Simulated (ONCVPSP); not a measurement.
**Pseudopotential generation for Ni: ONCV, PBE**

Task: generate the file, and judge it by its errors in other configurations, its logarithmic derivatives, its ghosts and its cutoff.

Program: ONCVPSP 4.0.1.1 (patched build). Reference atom: PBE, scalar-relativistic, spherical and spin-unpolarised. All values are calculated.

### Step 1. Starting point

The settings as typed:

```
element                 : nickel (Ni, Z = 28)
type                    : optimised norm-conserving Vanderbilt (ONCV)
frozen core             : [Ne]
valence charge          : 18
reference configuration : 3s2 3p6 3d8 4s2
partial waves           : 3s+4s: rc 1.50 bohr, ncon 5, nbas 9, qcut 7.8 1/bohr, 2 projectors; 3p: rc 1.15 bohr, ncon 4, nbas 7, qcut 9.8 1/bohr, 2 projectors, debl 1.3 Ha; 3d: rc 1.30 bohr, ncon 4, nbas 8, qcut 12.1 1/bohr, 2 projectors, debl 2.8 Ha
local potential         : polynomial inside 1.10 bohr (lpopt 5, dvloc0 0 Ha)
core correction         : Teter function, fcfact 3.5, rcfact 1.7
```

The outer shells as boxes (Hund's rule for the drawing; the calculation is spin-unpolarised):

```
[Ne] core
3s [↑↓]
3p [↑↓][↑↓][↑↓]
3d [↑↓][↑↓][↑↓][↑ ][↑ ]
4s [↑↓]
```

The nodes and maxima of the atom's own shells, from an earlier all-electron run, set the scale for the radii.

All-electron outer shells of the reference configuration (PBE, scalar-relativistic, ld1.x):

```tsv
shell	level (eV)	outermost node (bohr)	outermost maximum (bohr)
2p	-844.68	–	0.16
3s	-111.06	0.30	0.64
3p	-71.39	0.27	0.65
3d	-8.87	–	0.63
4s	-5.64	0.92	2.24
4p	-1.22	1.00	3.17
```

### Step 2. Generation

Ni.dat

```
# ATOM AND REFERENCE CONFIGURATION
# atsym  z   nc   nv     iexc    psfile
  Ni 28.00    3    4        4      upf
#
#   n    l    f
    1    0    2.00
    2    0    2.00
    2    1    6.00
    3    0    2.00
    3    1    6.00
    3    2    8.00
    4    0    2.00
#
# PSEUDOPOTENTIAL AND OPTIMIZATION
# lmax
    2
#
#   l,   rc,      ep,       ncon, nbas, qcut
    0    1.50    0.00    5    9    7.80
    1    1.15    0.00    4    7    9.80
    2    1.30    0.00    4    8   12.10
#
# LOCAL POTENTIAL
# lloc, lpopt,  rc(5),   dvloc0
    4    5    1.10    0.00
#
# VANDERBILT-KLEINMAN-BYLANDER PROJECTORs
# l, nproj, debl
    0    2    0.90
    1    2    1.30
    2    2    2.80
#
# MODEL CORE CHARGE
# icmod, fcfact, rcfact
    3    3.50    1.70
#
# LOG DERIVATIVE ANALYSIS
# epsh1, epsh2, depsh
   -6.00    5.00    0.04
#
# OUTPUT GRID
# rlmax, drl
    6.00    0.01
#
# TEST CONFIGURATIONS
# ncnf
    4
# nvcnf
#   n    l    f
    4
    3    0    2.00
    3    1    6.00
    3    2    8.00
    4    0    1.00
#
    4
    3    0    2.00
    3    1    6.00
    3    2    8.00
    4    0    0.00
#
    4
    3    0    2.00
    3    1    6.00
    3    2    7.00
    4    0    0.00
#
    4
    3    0    2.00
    3    1    6.00
    3    2    7.00
    4    0    2.00
#
```

Started as:

```sh
$ oncvpsp.x < Ni.dat > Ni.out
```

Output in Ni.out (without the consistency checks and plot data):

```text
ONCVPSP  (Optimized Norm-Conservinng Vanderbilt PSeudopotential)
scalar-relativistic version 4.0.1.1, modified

#   n    l    f        energy (Ha)
    1    0    2.00    -3.0179302E+02
    2    0    2.00    -3.6081658E+01
    2    1    6.00    -3.1041524E+01
    3    0    2.00    -4.0813551E+00
    3    1    6.00    -2.6234603E+00
    3    2    8.00    -3.2611809E-01
    4    0    2.00    -2.0737762E-01

Reference configufation results
  iterations    31
  all-electron total energy (Ha)   -1.52053716D+03

Begin loop to  construct optimized pseudo wave functions
and semi-local pseudopoentials for all angular momenta

Calculating optimized projector #   1

 for l=   0

    Fraction of norm inside rc  0.985675
    Optimizing pswf for qcut=   7.79 a_B^-1,  ecut=  30.36 Ha
    Residual kinetic energy error=  1.34D-05 Ha

    Energy error per electron        Cutoff
         Ha          eV             Ha
         0.01000     0.27211       11.53
         0.00100     0.02721       14.66
         0.00010     0.00272       21.72
         0.00001     0.00027       38.67

Calculating optimized projector #   2

 for l=   0

    Fraction of norm inside rc  0.082155
    Optimizing pswf for qcut=   7.79 a_B^-1,  ecut=  30.36 Ha
    Residual kinetic energy error=  2.07D-05 Ha

    Energy error per electron        Cutoff
         Ha          eV             Ha
         0.01000     0.27211        8.35
         0.00100     0.02721       11.89
         0.00010     0.00272       24.55
         0.00001     0.00027       43.38

WARNING wellstate: negative energy specified for n= 4 l=  1
WARNING scattering state with energy  0.25000000
WARNING will be used for the first projector

   Wellstate for l =  1  n =  4
     eigenvalue =   0.2500
     asymptotic potential =   0.7500
     half-point radius =  3.1439

Calculating optimized projector #   1

 for l=   1

    Fraction of norm inside rc  0.880902
    Optimizing pswf for qcut=   9.81 a_B^-1,  ecut=  48.14 Ha
    Residual kinetic energy error=  4.48D-05 Ha

    Energy error per electron        Cutoff
         Ha          eV             Ha
         0.01000     0.27211       31.60
         0.00100     0.02721       39.30
         0.00010     0.00272       45.96
         0.00001     0.00027       89.83

Calculating optimized projector #   2

 for l=   1

    Fraction of norm inside rc  0.045093
    Optimizing pswf for qcut=   9.81 a_B^-1,  ecut=  48.14 Ha
    Residual kinetic energy error=  7.45D-06 Ha

    Energy error per electron        Cutoff
         Ha          eV             Ha
         0.01000     0.27211       24.16
         0.00100     0.02721       33.50
         0.00010     0.00272       40.91
         0.00001     0.00027       47.52

   Wellstate for l =  2  n =  5
     eigenvalue =   2.4739
     asymptotic potential =   2.9739
     half-point radius =  3.1554

Calculating optimized projector #   1

 for l=   2

    Fraction of norm inside rc  0.765802
    Optimizing pswf for qcut=  12.11 a_B^-1,  ecut=  73.34 Ha
    Residual kinetic energy error=  4.42D-06 Ha

    Energy error per electron        Cutoff
         Ha          eV             Ha
         0.01000     0.27211       49.69
         0.00100     0.02721       58.36
         0.00010     0.00272       65.25
         0.00001     0.00027       70.98

Calculating optimized projector #   2

 for l=   2

    Fraction of norm inside rc  0.080004
    Optimizing pswf for qcut=  12.11 a_B^-1,  ecut=  73.34 Ha
    Residual kinetic energy error=  1.60D-05 Ha

    Energy error per electron        Cutoff
         Ha          eV             Ha
         0.01000     0.27211       48.63
         0.00100     0.02721       59.37
         0.00010     0.00272       67.59
         0.00001     0.00027       77.87

Construct Vanderbilt / Kleinmman-Bylander projectors

B matrix Hermiticity error, ll=   0
   1   2    4.1058E-04

  Orthonormal projector coefficients  6.7891E+00  1.0991E+00

B matrix Hermiticity error, ll=   1
   1   2    3.4472E-04

  Orthonormal projector coefficients  6.1467E+00 -1.7441E+00

B matrix Hermiticity error, ll=   2
   1   2   -2.8477E-04

  Orthonormal projector coefficients -1.1259E+01 -3.2154E+00

Model core correction analysis
  based on d2Exc/dn_idn_j

d2excae - all-electron derivatives

   -4.366262D-02   -4.047965D-02   -2.932659D-02   -1.880464D-03
   -4.047985D-02   -3.883720D-02   -2.894607D-02   -2.235711D-03
   -2.932700D-02   -2.894630D-02   -2.657990D-02   -6.554948D-03
   -1.880311D-03   -2.235406D-03   -6.553522D-03   -3.205955D-02

d2excps - pseudofunction derivatives with no core correction

   -5.653190D-02   -4.176007D-02   -2.981195D-02   -2.908788D-03
   -4.176204D-02   -3.991045D-02   -3.139130D-02   -2.338749D-03
   -2.981224D-02   -3.139148D-02   -2.813720D-02   -6.432574D-03
   -2.909512D-03   -2.338449D-03   -6.431148D-03   -3.212250D-02

rms 2nd derivative error    3.419430E-03

rmatch, rhocmatch    0.3735   60.6375

Teter function model core charge with specified parameters

d2excps - pseudofunction derivatives with core correction

   -3.767938D-02   -3.491127D-02   -2.711482D-02   -1.747410D-03
   -3.491120D-02   -3.545208D-02   -2.925050D-02   -1.946711D-03
   -2.711483D-02   -2.925059D-02   -2.703295D-02   -6.280451D-03
   -1.747235D-03   -1.946391D-03   -6.279021D-03   -3.205071D-02

rms 2nd derivative error    2.736377E-03

Pseudoatom total energy -168.718220

Diagnostic tests using Vanderbilt-Kleinman-Bylander pseudopotentials
  1 or more projectors used as specified by nproj input data

   l    rcore       rmatch      e in        delta e   norm test  slope test

   0   1.5051626   1.5508626  -4.0813551   0.0000075   1.0001960   1.0001648
   0   1.5051626   1.5508626  -0.2073776   0.0000024   1.0000278   1.0000190

   1   1.1568373   1.1919613  -2.6234603   0.0004992   0.9998378   0.9999992
   1   1.1568373   1.1919613   0.2500000   0.0007849   1.0007975   1.0007975

   2   1.3038628   1.3434509  -0.3261181  -0.0000045   1.0001183   1.0001289
   2   1.3038628   1.3434509   2.4738819   0.0000600   1.0002393   1.0002393

 Testing for bound ghosts
   n   l    E NL Schr. Eq   E Basis Diag.   E Cutoff

   1   0       -4.081348       -4.081347    155.19
   2   0       -0.207375       -0.144958    155.19

   2   1       -2.622961       -2.622905    166.89

   3   2       -0.326123       -0.322108    202.72

 Testing for highly-localized positive-energy ghosts
       l    <radius>/rc     E Basis Diag.   E Cutoff

Test configuration 0

   n   l     f        eae           eps        diff
   1   0  2.0000 -301.79302479
   2   0  2.0000  -36.08165790
   2   1  6.0000  -31.04152425
   3   0  2.0000   -4.08135507   -4.08134758    7.48D-06
   3   1  6.0000   -2.62346029   -2.62296112    4.99D-04
   3   2  8.0000   -0.32611809   -0.32612263   -4.54D-06
   4   0  2.0000   -0.20737762   -0.20737519    2.43D-06

    Total energies and differences
      AE_ref= -1.52053716D+03  AE_tst= -1.52053716D+03  dif=  0.00D+00
      PS_ref= -1.68718220D+02  PS_tst= -1.68718220D+02  dif= -1.19D-11
      PSP excitation error=  1.19D-11

Test configuration 1

   n   l     f        eae           eps        diff
   1   0  2.0000 -302.12970706
   2   0  2.0000  -36.41105929
   2   1  6.0000  -31.37153017
   3   0  2.0000   -4.41610021   -4.41644938   -3.49D-04
   3   1  6.0000   -2.95872329   -2.95826334    4.60D-04
   3   2  8.0000   -0.65871516   -0.65898288   -2.68D-04
   4   0  1.0000   -0.48450941   -0.48444626    6.31D-05

    Total energies and differences
      AE_ref= -1.52053716D+03  AE_tst= -1.52019455D+03  dif=  3.43D-01
      PS_ref= -1.68718220D+02  PS_tst= -1.68375603D+02  dif=  3.43D-01
      PSP excitation error= -6.08D-06

Test configuration 2

   n   l     f        eae           eps        diff
   1   0  2.0000 -302.52322818
   2   0  2.0000  -36.79354193
   2   1  6.0000  -31.75492161
   3   0  2.0000   -4.80484065   -4.80605369   -1.21D-03
   3   1  6.0000   -3.34774717   -3.34752180    2.25D-04
   3   2  8.0000   -1.04241554   -1.04314595   -7.30D-04

    Total energies and differences
      AE_ref= -1.52053716D+03  AE_tst= -1.51955692D+03  dif=  9.80D-01
      PS_ref= -1.68718220D+02  PS_tst= -1.67738011D+02  dif=  9.80D-01
      PSP excitation error=  3.34D-05

Test configuration 3

   n   l     f        eae           eps        diff
   1   0  2.0000 -303.27509033
   2   0  2.0000  -37.56643301
   2   1  6.0000  -32.52586860
   3   0  2.0000   -5.53382286   -5.53691441   -3.09D-03
   3   1  6.0000   -4.06840434   -4.06857504   -1.71D-04
   3   2  7.0000   -1.72953876   -1.72787259    1.67D-03

    Total energies and differences
      AE_ref= -1.52053716D+03  AE_tst= -1.51818005D+03  dif=  2.36D+00
      PS_ref= -1.68718220D+02  PS_tst= -1.66361160D+02  dif=  2.36D+00
      PSP excitation error=  5.41D-05

Test configuration 4

   n   l     f        eae           eps        diff
   1   0  2.0000 -302.39571931
   2   0  2.0000  -36.70881739
   2   1  6.0000  -31.66642388
   3   0  2.0000   -4.67362219   -4.67355266    6.95D-05
   3   1  6.0000   -3.20901234   -3.20804667    9.66D-04
   3   2  7.0000   -0.88201478   -0.87946851    2.55D-03
   4   0  2.0000   -0.55095517   -0.55119133   -2.36D-04

    Total energies and differences
      AE_ref= -1.52053716D+03  AE_tst= -1.51994477D+03  dif=  5.92D-01
      PS_ref= -1.68718220D+02  PS_tst= -1.68126750D+02  dif=  5.91D-01
      PSP excitation error=  9.23D-04
```

It took 5.3 s on 1 thread of Neoverse-N1, shared host.

The projector energies used in the p channel were -2.623, 0.250 Ha; the program set a typed value aside.

All-electron and pseudo partial waves u(r) = r·R(r), from the program's wave files:

```csv
r (bohr),3s AE,3s PS,3d AE,3d PS
0.075,-0.0593,0.2321,0.0489,0.0072
0.150,-0.6698,0.4538,0.2172,0.0534
0.225,-0.5160,0.6557,0.4330,0.1628
0.300,-0.0002,0.8298,0.6322,0.3353
0.375,0.5334,0.9699,0.7873,0.5474
0.450,0.9378,1.0721,0.8935,0.7614
0.525,1.1815,1.1343,0.9548,0.9388
0.600,1.2873,1.1577,0.9799,1.0540
0.675,1.2907,1.1450,0.9780,1.0984
0.750,1.2280,1.1015,0.9573,1.0822
0.825,1.1274,1.0336,0.9245,1.0256
0.900,1.0090,0.9482,0.8842,0.9508
0.975,0.8863,0.8519,0.8399,0.8752
1.050,0.7676,0.7510,0.7939,0.8082
1.125,0.6575,0.6510,0.7479,0.7516
1.200,0.5584,0.5564,0.7027,0.7031
1.275,0.4710,0.4705,0.6591,0.6590
1.350,0.3950,0.3949,0.6174,0.6174
1.425,0.3297,0.3297,0.5779,0.5779
1.500,0.2743,0.2742,0.5407,0.5406
1.575,0.2274,0.2274,0.5057,0.5056
1.650,0.1880,0.1880,0.4729,0.4728
1.725,0.1551,0.1551,0.4422,0.4422
1.800,0.1277,0.1277,0.4136,0.4135
1.875,0.1050,0.1049,0.3869,0.3868
1.950,0.0861,0.0861,0.3619,0.3619
```

Densities times 4π (e/bohr³); a dash where the program caps the true core:

```csv
r (bohr),pseudo valence,true core,model core
0.075,22.73,–,203
0.225,37.91,–,142
0.375,58.37,59.33,67.6
0.525,62.44,4.594,20.51
0.675,46.13,0.3328,3.384
0.825,26.14,0.02383,0.1856
0.975,13.19,0.001718,0.0008695
1.125,6.734,0.0001262,0.002746
1.275,3.653,9.468e-06,4.815e-06
1.425,2.11,7.15e-07,0.000178
1.575,1.307,7.104e-08,1.35e-06
1.725,0.8643,0,2.098e-05
1.875,0.6054,0,7.91e-07
```

### Step 3. Transferability, from the output's test configurations

The tests as a table, with energies relative to 3s2 3p6 3d8 4s2.

```csv
valence configuration,charge,ΔE all-electron (eV),error AE − PS (meV)
3s2 3p6 3d8 4s1,+1,9.323,-0.2
3s2 3p6 3d8 4s0,+2,26.674,+0.9
3s2 3p6 3d7 4s0,+3,64.140,+1.5
3s2 3p6 3d7 4s2,+1,16.120,+25
```

### Step 4. Logarithmic derivatives

Taken from the files of the generation run. The phase is arctan(r·R′/R) of the radial function R, unwrapped, with energies in Ha. A pole is an energy at which the radial function vanishes at the test radius. The pseudo phase is shifted by a multiple of π to meet the all-electron one at the reference energy. Levels narrower than the energy grid can be missing from the poles. The last column is the largest difference on the grid between −0.5 and +0.5 Ha.

| channel | radius (bohr) | reference (Ha) | poles AE | poles PS | window around the reference with phases within 0.05 rad (Ha) | largest difference near zero (rad) |
| --- | --- | --- | --- | --- | --- | --- |
| s | 1.52 | -0.21 | -3.91 | -3.91 | the whole range | 0.000 |
| p | 1.17 | -2.62 | -1.43 | -1.43 | the whole range | 0.000 |
| d | 1.32 | -0.33 | 0.52 | 0.52 | the whole range | 0.000 |

Phases (rad) along the scan:

```csv
E (Ha),p AE,p PS,s AE,s PS
-5.96,1.076,1.076,1.267,1.267
-5.40,0.982,0.982,1.214,1.214
-4.84,0.819,0.819,1.080,1.080
-4.28,0.493,0.493,-0.524,-0.524
-3.72,-0.177,-0.177,-1.672,-1.672
-3.16,-0.896,-0.896,-1.805,-1.805
-2.60,-1.266,-1.266,-1.886,-1.886
-2.04,-1.452,-1.451,-1.968,-1.968
-1.48,-1.563,-1.563,-2.075,-2.075
-0.92,-1.643,-1.643,-2.243,-2.243
-0.36,-1.709,-1.709,-2.540,-2.540
0.20,-1.770,-1.770,-3.072,-3.072
0.76,-1.832,-1.832,-3.697,-3.697
1.32,-1.902,-1.902,-4.099,-4.099
1.88,-1.988,-1.988,-4.315,-4.316
2.44,-2.103,-2.103,-4.441,-4.442
3.00,-2.269,-2.269,-4.523,-4.524
3.56,-2.525,-2.522,-4.581,-4.582
4.12,-2.909,-2.903,-4.626,-4.627
4.68,-3.378,-3.368,-4.662,-4.663
```

### Step 5. Convergence and ghost test

Read off the output, the cutoffs (Ha) at which the residual kinetic energy of the hardest occupied pseudo-wave falls to 1 and 0.1 mHa per electron: 58 Ha and 65 Ha.

The program's own ghost test: no bound ghost flagged; no localised positive-energy state flagged.

Cutoff (Ha) at which the first wave of each channel reaches a given error (Ha per electron):

```csv
error,s,p,d
1.0e-02,11.5,31.6,49.7
3.2e-03,13.2,35.7,54.4
1.0e-03,14.7,39.3,58.4
3.2e-04,16.4,42.4,62.1
1.0e-04,21.7,46.0,65.3
3.2e-05,26.8,49.9,68.2
1.0e-05,38.7,89.8,71.0
```

### Step 6. Outcome

| quantity | value |
| --- | --- |
| cutoffs for 1 and 0.1 mHa per electron, occupied waves | 58 Ha and 65 Ha |
| bound ghosts | none found |
| GHOST(+) flags | none at low energy |
| largest miss of a reference level | 14 meV (3p) |
| largest test error (AE − PS) | +25 meV, for 3s2 3p6 3d7 4s2 |
| largest phase difference near zero energy, channels read | 0.000 rad |
| rms error of d²Exc/dn², without and with the model core | 3.42 and 2.74 mHa |
| projector energies reset by the program | p: -2.623, 0.250 Ha |

What this shows: The worst unpolarised test, 3s2 3p6 3d7 4s2, is off by 25 meV on 16.1 eV; by total energies transferability rates as fair. It counts as hard, with 58 Ha needed at the looser tolerance. At the looser tolerance the 3d wave is the slowest; 3p needs 39 Ha. No bound ghost shows below the valence levels. Near zero energy the phases of the channels with partial waves agree within 0.001 rad.
